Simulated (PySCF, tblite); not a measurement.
# CH12Ge2SSi2: geometry, infrared bands and NMR shifts

What infrared bands and NMR shifts should CH12Ge2SSi2 (`C[SiH2][S][GeH2][GeH2][SiH3]`) show?

Computed with tblite 0.8.0 and PySCF 2.14.0, with density-fitted response routines of our own, on a single molecule in the gas phase. Atoms are numbered from 0 throughout.

## 1. The starting structure

18 atoms, charge 0, multiplicity 1; geometry from: force field or distance geometry start.

Bonds of the start (Å): C0–Si1 1.85, Si1–S2 2.15, S2–Ge3 2.21, Ge3–Ge4 2.40, Ge4–Si5 2.32, C0–H6 1.12, C0–H7 1.10, C0–H8 1.11, Si1–H9 1.47, Si1–H10 1.48, Ge3–H11 1.56, Ge3–H12 1.55, Ge4–H13 1.55, Ge4–H14 1.54, Si5–H15 1.47, Si5–H16 1.47, Si5–H17 1.47.

## 2. Optimising the geometry with GFN2-xTB

What the job is given:

```
{"job": {"kind": "relax", "xc": "GFN2-xTB", "basis": "xTB"}, "charge": 0, "multiplicity": 1}
C     -2.972600    -0.126000    -1.669100
Si    -1.771600    -0.142400    -0.261900
S     -0.753300     1.745100    -0.145700
Ge     0.356500     1.191900     1.678200
Ge     1.913300    -0.565600     1.195500
Si     2.716000    -0.252700    -0.958600
H     -3.724300     0.686300    -1.507200
H     -3.495200    -1.096500    -1.720500
H     -2.432700     0.059300    -2.616200
H     -0.790900    -1.219500    -0.476600
H     -2.492300    -0.397500     1.002400
H     -0.629000     0.711700     2.791600
H      1.136100     2.422900     2.203400
H      3.086100    -0.534500     2.204100
H      1.185100    -1.922500     1.263600
H      3.398100     1.050400    -1.023100
H      3.668200    -1.324600    -1.283100
H      1.593700    -0.279500    -1.901600
```

The run is started by

```sh
$ OMP_NUM_THREADS=1 python probes_run.py task.json out
```

The driver reads the jobs from task.json and runs them one after another.

What it wrote:

```text
step      E/eV     max force
  0    -513.48669    1.161
  1    -513.54982    0.558
  2    -513.59252    0.610
  3    -513.62481    0.625
  4    -513.66252    0.417
  5    -513.68390    0.323
  6    -513.70028    0.456
  7    -513.71169    0.345
  8    -513.71993    0.253
  9    -513.72721    0.257
 10    -513.73280    0.249
 11    -513.73681    0.212
 12    -513.73980    0.122
 13    -513.74198    0.121
 14    -513.74374    0.124
 15    -513.74534    0.114
 16    -513.74672    0.115
 17    -513.74780    0.095
 18    -513.74865    0.086
 19    -513.74936    0.116
 20    -513.75012    0.123
 21    -513.75120    0.104
 22    -513.75278    0.141
 23    -513.75485    0.139
 24    -513.75716    0.154
 25    -513.75934    0.178
 26    -513.76115    0.152
 27    -513.76276    0.098
 28    -513.76426    0.098
 29    -513.76555    0.082
 30    -513.76667    0.089
 31    -513.76779    0.089
 32    -513.76904    0.107
 33    -513.77041    0.140
 34    -513.77167    0.114
 35    -513.77266    0.057
 36    -513.77343    0.060
 37    -513.77412    0.071
 38    -513.77473    0.084
 39    -513.77522    0.060
 40    -513.77558    0.046
 41    -513.77584    0.042
 42    -513.77604    0.036
 43    -513.77619    0.036
 44    -513.77630    0.030
 45    -513.77641    0.032
 46    -513.77655    0.036
 47    -513.77672    0.042
 48    -513.77688    0.046
 49    -513.77701    0.031
 50    -513.77709    0.024
 51    -513.77716    0.023
 52    -513.77723    0.032
 53    -513.77733    0.040
 54    -513.77747    0.040
 55    -513.77763    0.043
 56    -513.77776    0.026
 57    -513.77782    0.023
 58    -513.77787    0.023
 59    -513.77792    0.025
 60    -513.77802    0.029
 61    -513.77814    0.035
 62    -513.77827    0.031
 63    -513.77835    0.017
 64    -513.77840    0.016
 65    -513.77844    0.021
 66    -513.77851    0.025
 67    -513.77864    0.029
 68    -513.77880    0.033
 69    -513.77898    0.038
 70    -513.77911    0.038
 71    -513.77921    0.031
 72    -513.77929    0.023
 73    -513.77936    0.022
 74    -513.77939    0.011
 75    -513.77941    0.010
 76    -513.77943    0.013
 77    -513.77946    0.024
 78    -513.77951    0.030
 79    -513.77957    0.023
 80    -513.77961    0.012
 81    -513.77963    0.011
 82    -513.77965    0.012
 83    -513.77968    0.015
 84    -513.77973    0.021
 85    -513.77980    0.022
 86    -513.77984    0.015
 87    -513.77987    0.013
 88    -513.77989    0.012
 89    -513.77991    0.016
 90    -513.77996    0.022
 91    -513.78002    0.020
 92    -513.78007    0.014
 93    -513.78009    0.009
```

The steps of the relaxation: (not every step is listed)

| step | energy from step 0 (eV) | largest force (eV/Å) |
| --- | --- | --- |
| 0 | 0.0000 | 1.1609 |
| 1 | -0.0631 | 0.5579 |
| 2 | -0.1058 | 0.6103 |
| 3 | -0.1381 | 0.6253 |
| 4 | -0.1758 | 0.4168 |
| 5 | -0.1972 | 0.3235 |
| 6 | -0.2136 | 0.4556 |
| 7 | -0.2250 | 0.3454 |
| 8 | -0.2332 | 0.2529 |
| 16 | -0.2600 | 0.1148 |
| 24 | -0.2705 | 0.1542 |
| 32 | -0.2824 | 0.1071 |
| 40 | -0.2889 | 0.0459 |
| 48 | -0.2902 | 0.0458 |
| 56 | -0.2911 | 0.0263 |
| 64 | -0.2917 | 0.0164 |
| 72 | -0.2926 | 0.0226 |
| 80 | -0.2929 | 0.0121 |
| 88 | -0.2932 | 0.0117 |
| 89 | -0.2932 | 0.0164 |
| 90 | -0.2933 | 0.0216 |
| 91 | -0.2933 | 0.0197 |
| 92 | -0.2934 | 0.0141 |
| 93 | -0.2934 | 0.0094 |

Distances of close pairs at the start and the end, largest changes first:

| bond | before (Å) | after (Å) | change (Å) |
| --- | --- | --- | --- |
| C0–Si1 | 1.850 | 1.887 | +0.037 |
| Ge3–H11 | 1.563 | 1.528 | -0.034 |
| Ge4–Si5 | 2.320 | 2.353 | +0.033 |
| C0–H6 | 1.119 | 1.086 | -0.033 |
| Ge4–H13 | 1.547 | 1.517 | -0.030 |
| Ge3–H12 | 1.549 | 1.521 | -0.028 |
| Ge4–H14 | 1.541 | 1.520 | -0.022 |
| C0–H8 | 1.106 | 1.086 | -0.020 |

The final coordinates are the input of the step that follows.

## 3. Vibrational analysis with GFN2-xTB

What the job is given:

```
{"job": {"kind": "ir", "xc": "GFN2-xTB", "basis": "xTB"}, "charge": 0, "multiplicity": 1}
C     -3.036169    -0.039938    -1.715335
Si    -1.914069    -0.219788    -0.208361
S     -1.080549     1.723102     0.162615
Ge     0.332528     1.160480     1.779423
Ge     2.001244    -0.450932     1.110924
Si     2.888088    -0.371119    -1.067451
H     -3.806927     0.705242    -1.544452
H     -3.524507    -0.982543    -1.938585
H     -2.474062     0.264718    -2.592962
H     -0.803496    -1.149305    -0.467135
H     -2.644508    -0.643760     0.987863
H     -0.517685     0.729793     2.974004
H      0.884567     2.508202     2.218909
H      3.058734    -0.356103     2.194767
H      1.403982    -1.804178     1.458916
H      3.642148     0.869437    -1.248089
H      3.780132    -1.511480    -1.282677
H      1.801788    -0.425510    -2.047361
```

What it wrote:

```text
mode    cm-1     km/mol
  1      -7.3      0.02
  2      17.0      0.16
  3      38.8      2.24
  4      47.6      0.30
  5      50.0      0.64
  6      82.6      0.74
  7     106.9      0.69
  8     113.6      5.01
  9     156.2      0.51
 10     226.8      5.84
 11     250.7     27.61
 12     313.2      9.80
 13     357.8     11.50
 14     384.8     61.92
 15     446.7     35.54
 16     455.7     21.26
 17     461.7      6.71
 18     480.1    143.48
 19     573.4    104.34
 20     576.6    455.97
 21     588.7    371.69
 22     610.4     65.44
 23     663.5     98.23
 24     685.5    232.27
 25     765.9     60.96
 26     771.9    313.96
 27     774.2    203.83
 28     779.5    159.43
 29     788.3    292.58
 30     822.7     31.82
 31     834.5    308.68
 32     840.7    269.94
 33     885.1    200.26
 34    1368.2     19.17
 35    1474.4      0.39
 36    1476.6      0.52
 37    1755.0    495.81
 38    1822.7    238.66
 39    1861.4    430.12
 40    1896.5    749.14
 41    2168.2    336.08
 42    2239.2    232.18
 43    2246.0    107.18
 44    2253.5    342.07
 45    2260.4    309.79
 46    3041.4     20.62
 47    3045.7     14.37
 48    3052.6     22.25
```

The strongest bands and the atoms that carry them (share of the mass-weighted mode):

| cm⁻¹ | km/mol | atoms |
| --- | --- | --- |
| 577 | 456.0 | H10 30 %, H13 16 %, H14 14 %, H9 12 % |
| 589 | 371.7 | H13 35 %, H9 23 %, H10 19 %, H11 13 % |
| 772 | 314.0 | H15 38 %, H16 34 % |
| 1755 | 495.8 | H11 77 %, H12 20 % |
| 1861 | 430.1 | H12 73 %, H11 17 % |
| 1896 | 749.1 | H13 57 %, H14 37 % |
| 2168 | 336.1 | H9 95 % |
| 2254 | 342.1 | H16 52 %, H17 42 % |

## 4. Shielding tensors: PBE0/pcSseg-1

The job, as its differences from that of step 3:

```diff
@@ -1,2 +1,2 @@
-{"job": {"kind": "ir", "xc": "GFN2-xTB", "basis": "xTB"}, "charge": 0, "multiplicity": 1}
+{"job": {"kind": "nmr", "xc": "PBE0", "basis": "pcSseg-1"}, "charge": 0, "multiplicity": 1}
 C     -3.036169    -0.039938    -1.715335
```

With the program's defaults for keys left out, this is: GIAO PBE0/pcSseg-1 NMR shielding, non-relativistic, gas phase.

What it wrote:

```text
coarse grid: 68816 points
cycle   1  E = -5175.0104782334  dE = -1.228e+00  |g| = 1.227e+00  |ddm| = 3.984e+00
cycle   2  E = -5174.9479860104  dE =  6.249e-02  |g| = 1.258e+00  |ddm| = 1.445e+00
cycle   3  E = -5175.1170628913  dE = -1.691e-01  |g| = 1.461e-01  |ddm| = 1.034e+00
cycle   4  E = -5175.1215764876  dE = -4.514e-03  |g| = 4.496e-02  |ddm| = 2.429e-01
cycle   5  E = -5175.1222251302  dE = -6.486e-04  |g| = 6.350e-03  |ddm| = 7.113e-02
cycle   6  E = -5175.1222321394  dE = -7.009e-06  |g| = 2.566e-03  |ddm| = 8.723e-03
final grid: 137352 points
cycle   7  E = -5175.1221661993  dE =  2.282e-07  |g| = 3.048e-03  |ddm| = 5.620e-03
cycle   8  E = -5175.1221655963  dE =  6.030e-07  |g| = 3.767e-03  |ddm| = 5.938e-03
cycle   9  E = -5175.1221676647  dE = -2.068e-06  |g| = 2.652e-04  |ddm| = 3.107e-03
cycle  10  E = -5175.1221676714  dE = -6.777e-09  |g| = 1.575e-05  |ddm| = 1.744e-04
cycle  11  E = -5175.1221676715  dE = -6.821e-11  |g| = 5.135e-06  |ddm| = 2.919e-05
converged SCF energy = -5175.1221676715

GIAO shielding tensors (ppm)
atom      isotropic    diamagn.    paramagn.     s11        s22        s33       span
  0 C      189.754     252.877     -63.123    183.055    187.838    198.368     15.313
  1 Si     373.031     881.058    -508.027    331.391    364.535    423.168     91.777
  2 S      818.880    1060.998    -242.118    787.343    810.278    859.018     71.675
  3 Ge    1477.723    2757.292   -1279.570   1319.357   1469.519   1644.292    324.935
  4 Ge    1705.934    2758.894   -1052.960   1639.719   1705.441   1772.643    132.924
  5 Si     459.540     879.783    -420.243    451.536    459.488    467.596     16.060
  6 H       31.136      28.375       2.760     26.127     29.165     38.115     11.988
  7 H       31.443      28.442       3.000     26.501     27.804     40.024     13.523
  8 H       31.149      31.229      -0.080     26.175     29.770     37.502     11.327
  9 H       26.925      32.544      -5.619     21.337     28.750     30.689      9.352
 10 H       26.841      30.527      -3.687     22.445     25.551     32.526     10.081
 11 H       26.549      29.977      -3.428     19.175     22.024     38.448     19.273
 12 H       26.732      29.703      -2.971     19.224     22.006     38.967     19.743
 13 H       28.380      29.840      -1.460     21.005     22.806     41.330     20.325
 14 H       28.030      30.736      -2.707     21.039     23.372     39.678     18.639
 15 H       28.022      28.371      -0.348     24.023     25.687     34.357     10.335
 16 H       27.990      28.024      -0.034     23.933     25.096     34.941     11.007
 17 H       27.942      28.967      -1.025     22.994     27.805     33.027     10.033
```

It took 2.2 min on 1 thread of Arm Neoverse N1, shared host; peak memory 1.1 GiB.

The references, computed at this level on geometries of the same kind, shield at (ppm): 1H TMS 31.72, 13C TMS 186.9, 29Si TMS 349.2, 33S CS2 504, 73Ge GeMe4 1331. Their shielding less the atom's gives the shift. The references are single molecules in the gas phase. Atoms listed in one row are averaged.

| atoms | environment | σ (ppm) | δ (ppm) |
| --- | --- | --- | --- |
| C0 | methyl carbon bonded to Si | 189.8 | -2.8 |
| H11, H12 | hydrogen on a germanium bonded to Ge, S | 26.64 | 5.08 |
| H9, H10 | hydrogen on a silicon bonded to C, S | 26.88 | 4.83 |
| H15, H16, H17 | hydrogen on a silicon bonded to Ge | 27.98 | 3.73 |
| H13, H14 | hydrogen on a germanium bonded to Ge, Si | 28.20 | 3.51 |
| H6, H7, H8 | hydrogen on a methyl carbon bonded to Si | 31.24 | 0.47 |
| Si1 | silicon bonded to C, S, 2 H | 373.0 | -23.9 |
| Si5 | silicon bonded to Ge, 3 H | 459.5 | -110.4 |
| S2 | sulfur bonded to Ge, Si | 819 | -315 |
| Ge3 | germanium bonded to Ge, S, 2 H | 1478 | -147 |
| Ge4 | germanium bonded to Ge, Si, 2 H | 1706 | -375 |

The run also stored atomic charges by several schemes (e):

| atoms | Mulliken | IAO | Hirshfeld | ESP fit |
| --- | --- | --- | --- | --- |
| C0 | -0.62 | -0.71 | -0.21 | -0.60 |
| Si1 | 0.61 | 0.71 | 0.31 | 0.57 |
| S2 | -0.44 | -0.42 | -0.19 | -0.36 |
| Ge3 | 0.07 | 0.33 | 0.22 | 0.15 |
| Ge4 | -0.31 | 0.06 | 0.14 | 0.03 |
| Si5 | 0.42 | 0.34 | 0.23 | 0.21 |

Mayer bond orders: C0–Si1 0.97, Si1–S2 0.93, S2–Ge3 1.01, Ge3–Ge4 0.88, Ge4–Si5 0.88.

The fields below are evaluated on a grid from the run's orbitals.

Frontier orbitals at PBE0/pcSseg-1, with the share of their density that lies nearest to each atom:

| orbital | energy (eV) | lies on |
| --- | --- | --- |
| HOMO | -7.02 | S2 71 % |
| LUMO | -0.46 | Ge3, Ge4 about 18 % each; H11, H16 about 13 % each; Si5 13 % |

ELF in a plane through or near 6 of the atoms.

Values, 10 rows by 14 columns:
```
0.00 0.00 0.00 0.00 0.00 0.00 0.00 0.00 0.00 0.00 0.00 0.00 0.00 0.00
0.00 0.00 0.00 0.00 0.00 0.00 0.00 0.00 0.00 0.00 0.00 0.00 0.00 0.00
0.00 0.00 0.48 1.00 0.88 0.16 0.55 0.00 0.00 0.00 0.00 0.00 0.00 0.00
0.00 0.00 0.56 0.99 0.83 0.50 0.61 0.01 0.02 0.02 0.20 0.68 0.02 0.00
0.00 0.00 0.01 0.17 0.83 0.71 0.03 0.92 0.92 0.45 0.77 0.96 0.10 0.00
0.00 0.00 0.41 0.84 0.45 0.46 0.25 0.19 0.08 0.66 0.42 0.09 0.01 0.00
0.00 0.00 0.95 1.00 0.68 0.61 0.49 0.09 0.34 0.95 0.52 0.00 0.00 0.00
0.00 0.00 0.01 0.25 0.04 0.16 0.94 0.95 0.01 0.06 0.06 0.00 0.00 0.00
0.00 0.00 0.00 0.00 0.00 0.08 0.98 0.98 0.02 0.00 0.00 0.00 0.00 0.00
0.00 0.00 0.00 0.00 0.00 0.00 0.00 0.00 0.00 0.00 0.00 0.00 0.00 0.00
```
The map spans 13.4 Å across and 11.5 Å up, centred on the molecule. Atoms in the plane (x, y in Å): Si1 (1.9, -0.3), Ge4 (-2.3, -0.4), H7 (3.9, 1.2), H11 (-0.3, -3.1), H13 (-3.6, -1.2), H16 (-3.4, 2.5).

log10 of the density (e/Å³) in the same plane.

Ten even steps from '0' (-4.0) to '9' (2.4):
```
0000000000000000000000000000
0000000000000000000000000000
0000011111110000000000000000
0000122322221100000000000000
0001234443333210000111100000
0012345654443321112222221000
0012345655544322223344432100
0001234555543334434456543100
0001234555543345555566543200
0001234556554355665555542100
0012345579754445687554332100
0012346667654444555543221000
0012345555555444455542210000
0001234444455543344432100000
0000122333445554333221000000
0000011122345654221110000000
0000000012234443210000000000
0000000001122222100000000000
0000000000011110000000000000
0000000000000000000000000000
```
The map spans 13.4 Å across and 11.5 Å up, centred on the molecule. Atoms in the plane (x, y in Å): Si1 (1.9, -0.3), Ge4 (-2.3, -0.4), H7 (3.9, 1.2), H11 (-0.3, -3.1), H13 (-3.6, -1.2), H16 (-3.4, 2.5).

On the surface of density 0.002 e/bohr³ the electrostatic potential runs from -0.91 V near S2 to 1.09 V near H7.

## 5. Outcome

```
                                                              quantity                             value
                             strongest single infrared mode (GFN2-xTB)             1896 cm⁻¹, 749 km/mol
                                          zero-point energy (GFN2-xTB)                     67.1 kcal/mol
                                13C shifts against TMS (PBE0/pcSseg-1)                          -2.8 ppm
1H shifts against TMS (PBE0/pcSseg-1, means over atoms taken as alike)  5.08, 4.83, 3.73, 3.51, 0.47 ppm
                               29Si shifts against TMS (PBE0/pcSseg-1)                 -23.9, -110.4 ppm
                                33S shifts against CS2 (PBE0/pcSseg-1)                          -315 ppm
                             73Ge shifts against GeMe4 (PBE0/pcSseg-1)                    -147, -375 ppm
                                 surface potential, least and greatest                -0.91 V and 1.09 V
```

In words: Relaxing lowered the energy by 0.293 eV in 93 steps; the close pair that moved most is C0–Si1, from 1.850 to 1.887 Å. The lowest mode is slightly imaginary (7i cm⁻¹), a soft motion within the noise of the Hessian, so the minimum is not strictly shown. The strongest single mode, at 1896 cm⁻¹, moves mainly H13 and H14. GFN2-xTB is a fitted tight-binding method: band positions and strengths are rough. Its intensities can rank the bands wrongly. At PBE0/pcSseg-1: The largest span, 325 ppm, is at Ge3, where the paramagnetic term is -1280 ppm. At PBE0/pcSseg-1, counted by nearest atom on the grid, the HOMO lies on S2 71 %, the LUMO on Ge3, Ge4 about 18 % each; H11, H16 about 13 % each. Spin-orbit coupling is left out, which matters for shieldings and couplings at and beside the heavy atoms.
